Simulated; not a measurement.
**Pu⁶⁵⁺ in [Ne] 3s2 3p5.75 3d10 4s1 4p0.25: an all-electron calculation**

An exercise on one series of results from a longer session: the logs are not shown, and one member is left open.

The numbers are computed with a radial shooting solver on a logarithmic mesh, Libxc functionals (Dirac Kohn-Sham, BLYP, spin-unpolarised, spherical densities, finite nucleus; open shells fill j = l - 1/2 first), except any that are marked as measured or tabulated.

## Starting point

- element: plutonium (Z = 94)
- charge: +65
- electrons: 29
- configuration: [Ne] 3s2 3p5.75 3d10 4s1 4p0.25
- nuclear rms radius: 5.8948 fm

The first run:

Input:

```text
Z 94
configuration [Ne] 3s2 3p5.75 3d10 4s1 4p0.25
relativity Dirac
functional b88,lyp
spin unpolarised
j_filling energy
nucleus finite rms 5.8948 fm
c 137.035999084
```

Run with:

```sh
> python run_ks.py task.json out
```

All runs below come from this command, one after another.

One of the session's tables, all rows but one given; the rest of the session is left out.

It belongs to the step «Radial structure». From the orbitals of this run (lengths in bohr):

```
level      <r>  outermost maximum (interpolated)  90 % within  nodes
1s1/2  0.01323                           0.00782       0.0245      0
2s1/2  0.05456                            0.0469       0.0864      1
2p1/2  0.04400                            0.0332       0.0747      0
2p3/2  0.05443                            0.0424       0.0885      0
3s1/2   0.1397                             0.131        0.206      2
3p1/2   0.1307                             0.121        0.197      1
3p3/2        ?                                 ?            ?      ?
3d3/2   0.1270                             0.106        0.196      0
3d5/2   0.1321                             0.111        0.202      0
4s1/2   0.2745                             0.274        0.389      3
4p1/2   0.2685                             0.268        0.385      2
4p3/2   0.2926                             0.294        0.417      2
```

Q: Estimate the row for 3p3/2 from the others.

**Answer.** <r>: 0.1480; outermost maximum (interpolated): 0.139; 90 % within: 0.221; nodes: 1. In the column «<r>» it lies between 3s1/2 (0.1397) and 4p1/2 (0.2685).

The run behind this took 0.07 s of wall time on one thread (processor not recorded).
